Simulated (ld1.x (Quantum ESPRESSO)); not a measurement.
# Tantalum: generating and testing an ultrasoft potential

Do these settings give a usable potential? It is generated, then checked for transferability, scattering, ghosts and hardness.

Program: ld1.x (Quantum ESPRESSO) 7.5. Reference atom: LDA (PZ), scalar-relativistic, spherical and spin-unpolarised. All values are calculated.

**1. The design**

The settings as typed:

```
element                 : tantalum (Ta, Z = 73)
type                    : ultrasoft
frozen core             : [Kr] 4d10
valence charge          : 27
reference configuration : 4f14 5s2 5p6 5d3 6s2 6p0
partial waves           : 5s (bound): rcut 1.40, rcutus 1.50 bohr; 6s (bound): rcut 1.40, rcutus 1.50 bohr; 5p (bound): rcut 2.05, rcutus 2.20 bohr; 6p (bound, empty): rcut 2.05, rcutus 2.20 bohr; 5d (bound): rcut 1.40, rcutus 1.85 bohr; 5d channel at 0.7 Ry: rcut 1.40, rcutus 1.85 bohr; 4f (bound): rcut 0.70, rcutus 0.85 bohr; 4f channel at 1 Ry: rcut 0.70, rcutus 0.85 bohr
local potential         : all-electron potential smoothed inside 0.65 bohr (lloc = -1)
core correction         : a·sin(br)/r model core, default radius (core density twice the valence density)
augmentation charge     : PSQ, radius 0.80 bohr
```

The outer shells as boxes (Hund's rule for the drawing; the calculation is spin-unpolarised):

```
[Kr] core
4d [↑↓][↑↓][↑↓][↑↓][↑↓]
4f [↑↓][↑↓][↑↓][↑↓][↑↓][↑↓][↑↓]
5s [↑↓]
5p [↑↓][↑↓][↑↓]
5d [↑ ][↑ ][↑ ][  ][  ]
6s [↑↓]
6p [  ][  ][  ]
```

An earlier all-electron run gives the scale for the radii.

All-electron outer shells of the reference configuration (LDA (PZ), scalar-relativistic, ld1.x):

| shell | level (eV) | outermost node (bohr) | outermost maximum (bohr) |
| --- | --- | --- | --- |
| 4p | -400.21 | 0.24 | 0.45 |
| 4d | -222.00 | 0.22 | 0.46 |
| 5s | -73.19 | 0.54 | 0.98 |
| 5p | -39.56 | 0.58 | 1.13 |
| 4f | -24.93 | – | 0.44 |
| 6s | -5.62 | 1.32 | 2.74 |
| 5d | -3.79 | 0.65 | 1.58 |
| 6p | -1.48 | 1.59 | 3.89 |

**2. Generation**

File Ta.in:

```
 &input
   title='Ta', zed=73., rel=1, dft='PZ', iswitch=3,
   config='[Xe] 4f14 5d3 6s2 6p0',
   nld=4, rlderiv=2.40, eminld=-7.0, emaxld=5.0, deld=0.02
 /
 &inputp
   pseudotype=3, tm=.true., lloc=-1, rcloc=0.65,
   nlcc=.true.,
   which_augfun='PSQ', rmatch_augfun=0.80,
   file_pseudopw='Ta.UPF', file_wfcaegen='ae.wfc', file_wfcncgen='nc.wfc', file_beta='beta', file_chi='chi', file_wfcusgen='us.wfc'
 /
8
5S  1  0   2.00   0.00  1.40  1.50  0.0
6S  2  0   2.00   0.00  1.40  1.50  0.0
5P  2  1   6.00   0.00  2.05  2.20  0.0
6P  3  1   0.00   0.00  2.05  2.20  0.0
5D  3  2   3.00   0.00  1.40  1.85  0.0
5D  3  2   0.00   0.70  1.40  1.85  0.0
4F  4  3  14.00   0.00  0.70  0.85  0.0
4F  4  3   0.00   1.00  0.70  0.85  0.0
 &test
   configts(1)='4f14 5s2 5p6 5d3 6s2 6p0'
 /
```

The run is started by

```sh
$ ld1.x < Ta.in > Ta.out
```

Output in Ta.out (without the banner and most projector matrices):

```text
     Program LD1 v.7.5
     --------------------------- All-electron run ----------------------------

     Ta
     scalar relativistic calculation

     atomic number is 73.00
     dft =PZ   lsd =0 sic =0 latt =0  beta=0.20 tr2=1.0E-14
     Exchange-correlation= PZ
                           (   1   1   0   0   0   0   0)
     mesh =1273 r(mesh) = 100.43799 a.u. xmin = -7.00 dx = 0.01250
     1 Ry =  13.60569312 eV, c = 137.03599908

     n l     nl                  e(Ry)          e(Ha)          e(eV)
     1 0     1S 1( 2.00)     -4947.5413     -2473.7707    -67314.7290
     2 0     2S 1( 2.00)      -850.1251      -425.0626    -11566.5414
     2 1     2P 1( 6.00)      -745.2664      -372.6332    -10139.8659
     3 0     3S 1( 2.00)      -194.7102       -97.3551     -2649.1678
     3 1     3P 1( 6.00)      -163.5280       -81.7640     -2224.9112
     4 0     4S 1( 2.00)       -39.6484       -19.8242      -539.4444
     4 1     4P 1( 6.00)       -29.4150       -14.7075      -400.2117
     3 2     3D 1(10.00)      -127.0844       -63.5422     -1729.0709
     5 0     5S 1( 2.00)        -5.3793        -2.6896       -73.1890
     5 1     5P 1( 6.00)        -2.9075        -1.4537       -39.5579
     4 2     4D 1(10.00)       -16.3170        -8.1585      -222.0035
     4 3     4F 1(14.00)        -1.8323        -0.9162       -24.9300
     5 2     5D 1( 3.00)        -0.2782        -0.1391        -3.7851
     6 0     6S 1( 2.00)        -0.4131        -0.2065        -5.6204
     6 1     6P 1( 0.00)        -0.1089        -0.0545        -1.4821

     final scf error:  9.2E-15 reached in  30 iterations

     Etot =  -31190.698092 Ry,  -15595.349046 Ha, -424371.066530 eV

     Ekin =   34267.250156 Ry,   17133.625078 Ha,  466229.689786 eV
     Encl =  -77054.293782 Ry,  -38527.146891 Ha,-1048377.075013 eV
     Eh   =   12208.123594 Ry,    6104.061797 Ha,  166099.983224 eV
     Exc  =    -611.778059 Ry,    -305.889029 Ha,   -8323.664526 eV

     normalization and overlap integrals

     s(1S/1S) =  1.000000  <r> =   0.0187  <r2> =    0.0005  r(max) =   0.0116
     s(2S/2S) =  1.000000  <r> =   0.0790  <r2> =    0.0074  r(max) =   0.0670
     s(2P/2P) =  1.000000  <r> =   0.0706  <r2> =    0.0061  r(max) =   0.0549
     s(3S/3S) =  1.000000  <r> =   0.2050  <r2> =    0.0480  r(max) =   0.1891
     s(3P/3P) =  1.000000  <r> =   0.2050  <r2> =    0.0487  r(max) =   0.1868
     s(4S/4S) =  1.000000  <r> =   0.4590  <r2> =    0.2379  r(max) =   0.4315
     s(4P/4P) =  1.000000  <r> =   0.4880  <r2> =    0.2710  r(max) =   0.4480
     s(3D/3D) =  1.000000  <r> =   0.1857  <r2> =    0.0404  r(max) =   0.1510
     s(5S/5S) =  1.000000  <r> =   1.0994  <r2> =    1.3600  r(max) =   0.9847
     s(5P/5P) =  1.000000  <r> =   1.2943  <r2> =    1.9046  r(max) =   1.1298
     s(4D/4D) =  1.000000  <r> =   0.5233  <r2> =    0.3177  r(max) =   0.4593
     s(4F/4F) =  1.000000  <r> =   0.6394  <r2> =    0.5210  r(max) =   0.4424
     s(5D/5D) =  1.000000  <r> =   2.2477  <r2> =    6.2458  r(max) =   1.5833
     s(6S/6S) =  1.000000  <r> =   3.2782  <r2> =   12.2671  r(max) =   2.7443
     s(6P/6P) =  1.000000  <r> =   4.8420  <r2> =   27.3461  r(max) =   3.8944

     ------------------------ End of All-electron run ------------------------

     --------------------- Generating US pseudopotential ---------------------

      Generating local potential from pseudized AE potential:
      Matching radius rcloc =   0.6500

      Local pseudo, rcloc= 0.644 Estimated cut-off energy=    59.43 Ry

      Computing core charge for nlcc:

       r > 0.33 : true rho core
       r < 0.33 : rho core = a sin(br)/r    a= 134.47  b=   5.69

      Integrated core pseudo-charge :  22.88
      Wfc-us  5S rcutus= 1.506  Estimated cut-off energy=    23.28 Ry
      Wfc-us  6S rcutus= 1.506  Estimated cut-off energy=    43.44 Ry
      Wfc-us  5P rcutus= 2.191  Estimated cut-off energy=    18.01 Ry
      Wfc-us  6P rcutus= 2.191  Estimated cut-off energy=    33.62 Ry
      Wfc-us  5D rcutus= 1.840  Estimated cut-off energy=    33.23 Ry
      Wfc-us  5D rcutus= 1.840  Estimated cut-off energy=    35.93 Ry
      Wfc-us  4F rcutus= 0.848  Estimated cut-off energy=   220.22 Ry
      Wfc-us  4F rcutus= 0.848  Estimated cut-off energy=   252.19 Ry

     Q pseudized with Bessel functions
     Expected ecutrho=     918.6147 due to l1=  3   l2=  3

     ------------------- End of pseudopotential generation -------------------

     [... the all-electron block is printed once more ...]


     Computing logarithmic derivative in   2.40683
     Computing logarithmic derivative in   2.40683
     Computing the partial wave expansion
     R is outside the sphere for l=    0 j= 0.00
     R is outside the sphere for l=    0 j= 0.00
     R is outside the sphere for l=    1 j= 0.00
     R is outside the sphere for l=    1 j= 0.00
     R is outside the sphere for l=    2 j= 0.00
     R is outside the sphere for l=    2 j= 0.00
     R is outside the sphere for l=    3 j= 0.00
     R is outside the sphere for l=    3 j= 0.00

     ---------------------- Testing the pseudopotential ----------------------

     Ta
     scalar relativistic calculation

     atomic number is 73.00   valence charge is 27.00
     dft =PZ   lsd =0 sic =0 latt =0  beta=0.20 tr2=1.0E-14
     mesh =1273 r(mesh) = 100.43799 xmin = -7.00 dx = 0.01250

     n l     nl             e AE (Ry)        e PS (Ry)    De AE-PS (Ry)
     4 3     4F   1(14.00)       -1.83232       -1.83224       -0.00009
     1 0     5S   1( 2.00)       -5.37930       -5.37923       -0.00006
     2 1     5P   1( 6.00)       -2.90745       -2.90741       -0.00005
     3 2     5D   1( 3.00)       -0.27820       -0.27818       -0.00002
     2 0     6S   1( 2.00)       -0.41309       -0.41308       -0.00001
     3 1     6P   1( 0.00)       -0.10893       -0.10893       -0.00000

     eps = 2.3E-15  iter =  7

     Etot =  -31190.698092 Ry,  -15595.349046 Ha, -424371.066530 eV
     Etotps =  -797.312147 Ry,    -398.656074 Ha,  -10847.984398 eV

     Ekin =     318.954808 Ry,     159.477404 Ha,    4339.601238 eV
     Encl =   -2201.706537 Ry,   -1100.853268 Ha,  -29955.743489 eV
     Ehrt =     660.012363 Ry,     330.006181 Ha,    8979.925663 eV
     Ecxc =    -176.880363 Ry,     -88.440182 Ha,   -2406.579944 eV
     (Ecc =     -91.172323 Ry,     -45.586162 Ha,   -1240.462649 eV)
     Epseu=     602.307583 Ry,     301.153791 Ha,    8194.812135 eV

     ---------------------- End of pseudopotential test ----------------------
```

It took 3.6 s on 1 thread, shared host. This counts the later configuration tests of the new file too.

Partial waves on a coarse radial grid (AE all-electron, PS pseudo):

```tsv
r (bohr)	6p AE	6p PS	5d AE	5d PS
0.110	0.0533	0.0194	0.1974	0.0015
0.220	0.0179	0.0746	-0.0136	0.0118
0.330	-0.1040	0.1568	-0.2612	0.0378
0.440	-0.1020	0.2534	-0.2870	0.0837
0.550	-0.0202	0.3495	-0.1616	0.1498
0.660	0.0744	0.4308	0.0183	0.2326
0.770	0.1477	0.4856	0.1970	0.3258
0.880	0.1899	0.5067	0.3510	0.4211
0.990	0.2026	0.4919	0.4730	0.5101
1.100	0.1915	0.4443	0.5640	0.5858
1.210	0.1631	0.3711	0.6279	0.6435
1.320	0.1230	0.2817	0.6695	0.6819
1.430	0.0760	0.1864	0.6934	0.7023
1.540	0.0254	0.0938	0.7034	0.7085
1.650	-0.0262	0.0103	0.7030	0.7047
1.760	-0.0771	-0.0613	0.6947	0.6948
1.870	-0.1259	-0.1211	0.6806	0.6806
1.980	-0.1721	-0.1713	0.6625	0.6625
2.090	-0.2151	-0.2151	0.6416	0.6416
2.200	-0.2546	-0.2546	0.6188	0.6188
2.310	-0.2906	-0.2906	0.5949	0.5949
2.420	-0.3232	-0.3232	0.5704	0.5704
2.530	-0.3523	-0.3523	0.5457	0.5457
2.640	-0.3781	-0.3781	0.5212	0.5212
2.750	-0.4008	-0.4008	0.4970	0.4970
2.860	-0.4205	-0.4205	0.4734	0.4734
```

[end of part 1 of 2]
